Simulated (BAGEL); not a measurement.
# B2NH2OF (SMILES OB1NB1F) at HF/6-31G(d) (density fitting with qzvpp-jkfit, spherical functions)

Aim: the vertical ionisation energy of B2NH2OF at HF/6-31G* (density fitting with qzvpp-jkfit, spherical functions), from 2 runs. 

Program for the calculation: BAGEL 1.2.2.

1 further run of the same task is left out (set aside as unsound or not needed). Runs told in other sessions of the task aren't counted.

### 1 The structure to begin with

B2NH2OF: 7 atoms, total charge 0, spin state singlet. As SMILES, `OB1NB1F`. The coordinates come from a PBE0-D4/def2-TZVP relaxation. This is one conformer, not always the lowest.

Bond lengths: O1–B2 1.347 Å, B2–N3 1.423 Å, B2–B4 1.598 Å, N3–B4 1.403 Å, B4–F5 1.317 Å, O1–H6 0.959 Å, N3–H7 1.012 Å. Angles: O1–B2–N3 134.0°, O1–B2–B4 171.0°, N3–B2–B4 55.0°, B2–N3–B4 68.8°, B2–B4–N3 56.2°, B2–B4–F5 168.4°, N3–B4–F5 135.4°, B2–O1–H6 112.9°, B2–N3–H7 144.6°, B4–N3–H7 146.6°.

### 2 A single-point energy at HF/6-31G(d) (density fitting with qzvpp-jkfit, spherical functions)

hf.json reads:

```json
{ "bagel" : [

{
  "title" : "molecule",
  "basis" : "6-31gs.json",
  "df_basis" : "qzvpp-jkfit",
  "angstrom" : true,
  "geometry" : [
    { "atom" : "O", "xyz" : [   -1.276700,    0.176400,    1.308100 ] },
    { "atom" : "B", "xyz" : [   -0.379000,    0.150200,    0.304200 ] },
    { "atom" : "N", "xyz" : [    0.632200,   -0.768200,   -0.094800 ] },
    { "atom" : "B", "xyz" : [    0.587000,    0.339700,   -0.954100 ] },
    { "atom" : "F", "xyz" : [    1.250000,    0.724100,   -2.025300 ] },
    { "atom" : "H", "xyz" : [   -1.829400,    0.960200,    1.293400 ] },
    { "atom" : "H", "xyz" : [    1.077200,   -1.650400,    0.122900 ] }
  ]
},
{ "title" : "hf" },
{ "title" : "print", "file" : "orbitals.molden", "orbitals" : true }

]}
```

The basis set 6-31G* is read from a file made from the Basis Set Exchange's data (not shown).

Run with:

```bash
$ BAGEL_NUM_THREADS=1 BAGEL hf.json > hf.out
```

The log of the run:

```text
* using 1 threads per process

  ===============================================================
  ===============================================================

  *** Geometry ***

  { "atom" : "O", "xyz" : [     -2.412613,      0.333348,      2.471951 ] },
  { "atom" : "B", "xyz" : [     -0.716206,      0.283837,      0.574855 ] },
  { "atom" : "N", "xyz" : [      1.194685,     -1.451688,     -0.179146 ] },
  { "atom" : "B", "xyz" : [      1.109269,      0.641940,     -1.802988 ] },
  { "atom" : "F", "xyz" : [      2.362158,      1.368351,     -3.827262 ] },
  { "atom" : "H", "xyz" : [     -3.457065,      1.814515,      2.444172 ] },
  { "atom" : "H", "xyz" : [      2.035613,     -3.118804,      0.232247 ] },

  Number of auxiliary basis functions:      417

  Since a DF basis is specified, we compute 2- and 3-index integrals:
    o Being stored without compression. Storage requirement is 0.018 GB

  Number of basis functions:       74
  Number of electrons      :       36

    * METHOD: MOLECULE                             0.14

  *** RHF ***

  === Nuclear Repulsion ===
   135.2277846472

      * DIIS with orbital gradients will be used.

  === RHF iteration (6-31gs.json) ===
      0       -279.09860881          0.02700774           0.03
      1       -279.30261903          0.01653658           0.03
      2       -279.38944017          0.00204150           0.03
      3       -279.39177232          0.00052095           0.03
      4       -279.39192244          0.00012933           0.03
      5       -279.39193420          0.00005105           0.03
      6       -279.39193530          0.00001834           0.03
      7       -279.39193550          0.00000311           0.03
      8       -279.39193550          0.00000166           0.03
      9       -279.39193551          0.00000057           0.03
     10       -279.39193551          0.00000015           0.03
     11       -279.39193551          0.00000006           0.03
     12       -279.39193551          0.00000003           0.03
     13       -279.39193551          0.00000001           0.03
     14       -279.39193551          0.00000000           0.03
    * SCF iteration converged.

    * Permanent dipole moment:
           (    0.243436,     0.049670,    -0.316969) a.u.

    * METHOD: HF                                   0.58

    * METHOD: PRINT                                0.01

  ===============================================================
```

Run time: 0.86 s. Hardware: 1 thread of Arm Neoverse V2, shared host.

### 3 The doublet cation, same level

hf.json reads:

```json
{ "bagel": [

{
  "title": "molecule",
  "basis": "6-31gs.json",
  "df_basis": "qzvpp-jkfit",
  "angstrom": true,
  "geometry": [
    { "atom": "O", "xyz": [   -1.276700,    0.176400,    1.308100 ] },
    { "atom": "B", "xyz": [   -0.379000,    0.150200,    0.304200 ] },
    { "atom": "N", "xyz": [    0.632200,   -0.768200,   -0.094800 ] },
    { "atom": "B", "xyz": [    0.587000,    0.339700,   -0.954100 ] },
    { "atom": "F", "xyz": [    1.250000,    0.724100,   -2.025300 ] },
    { "atom": "H", "xyz": [   -1.829400,    0.960200,    1.293400 ] },
    { "atom": "H", "xyz": [    1.077200,   -1.650400,    0.122900 ] }
  ]
},
{ "title": "uhf", "charge": 1, "nopen": 1 },
{ "title": "print", "file": "orbitals.molden", "orbitals": true }

]}
```

The basis set 6-31G* is read from a file made from the Basis Set Exchange's data (not shown).

Run with:

```bash
$ BAGEL_NUM_THREADS=1 BAGEL hf.json > hf.out
```

The log of the run:

```text
* using 1 threads per process

  ===============================================================
  ===============================================================

  *** Geometry ***

  { "atom" : "O", "xyz" : [     -2.412613,      0.333348,      2.471951 ] },
  { "atom" : "B", "xyz" : [     -0.716206,      0.283837,      0.574855 ] },
  { "atom" : "N", "xyz" : [      1.194685,     -1.451688,     -0.179146 ] },
  { "atom" : "B", "xyz" : [      1.109269,      0.641940,     -1.802988 ] },
  { "atom" : "F", "xyz" : [      2.362158,      1.368351,     -3.827262 ] },
  { "atom" : "H", "xyz" : [     -3.457065,      1.814515,      2.444172 ] },
  { "atom" : "H", "xyz" : [      2.035613,     -3.118804,      0.232247 ] },

  Number of auxiliary basis functions:      417

  Since a DF basis is specified, we compute 2- and 3-index integrals:
    o Being stored without compression. Storage requirement is 0.018 GB

  Number of basis functions:       74
  Number of electrons      :       36

    * METHOD: MOLECULE                             0.14

  *** Open-shell HF ***

  === Nuclear Repulsion ===
   135.2277846472

      * DIIS with orbital gradients will be used.

  === UHF iteration (6-31gs.json) ===
      0       -278.77831657          0.05284130           0.07
      1       -278.94840695          0.03674023           0.07
      2       -279.00891161          0.02454010           0.07
      3       -279.05624638          0.00182154           0.06
      4       -279.05726318          0.00080019           0.06
      5       -279.05743065          0.00037143           0.06
      6       -279.05751565          0.00012656           0.07
      7       -279.05754162          0.00003562           0.07
      8       -279.05755182          0.00001854           0.06
      9       -279.05755825          0.00001161           0.06
     10       -279.05756297          0.00000778           0.07
     11       -279.05756562          0.00000399           0.07
     12       -279.05756636          0.00000288           0.06
     13       -279.05756653          0.00000228           0.06
     14       -279.05756666          0.00000128           0.06
     15       -279.05756667          0.00000068           0.06
     16       -279.05756668          0.00000040           0.07
     17       -279.05756668          0.00000027           0.06
     18       -279.05756668          0.00000017           0.07
     19       -279.05756668          0.00000009           0.07
     20       -279.05756668          0.00000007           0.07
     21       -279.05756668          0.00000005           0.07
     22       -279.05756668          0.00000004           0.07
     23       -279.05756668          0.00000002           0.07
     24       -279.05756668          0.00000001           0.07
     25       -279.05756668          0.00000001           0.06
    * SCF iteration converged.

    * S^2 (UHF) is 0.7589

    * Permanent dipole moment:
           (    0.484417,    -0.180077,    -0.402098) a.u.

    * METHOD: UHF                                  1.81

    * METHOD: PRINT                                0.01

  ===============================================================
```

Wall time 2.1 s (1 thread of Arm Neoverse V2, shared host).

### 4 Results

At HF/6-31G* (density fitting with qzvpp-jkfit, spherical functions):

| quantity | value |
| --- | --- |
| singlet B2NH2OF: total energy | -279.39194 Eh |
| singlet B2NH2OF: dipole moment | 1.02 D |
| singlet B2NH2OF: HOMO energy | -10.29 eV |
| singlet B2NH2OF: LUMO energy | 4.71 eV |
| singlet B2NH2OF: HOMO–LUMO gap | 15.00 eV |
| doublet cation: total energy | -279.05757 Eh |
| doublet cation: ⟨S²⟩ | 0.759 |
| vertical ionisation energy (to the doublet cation) | 9.099 eV |

**Reading.** Removing an electron at fixed nuclei costs 9.10 eV (878 kJ/mol). The negative HOMO energy of the first species, 10.29 eV, lies 1.19 eV above that difference.
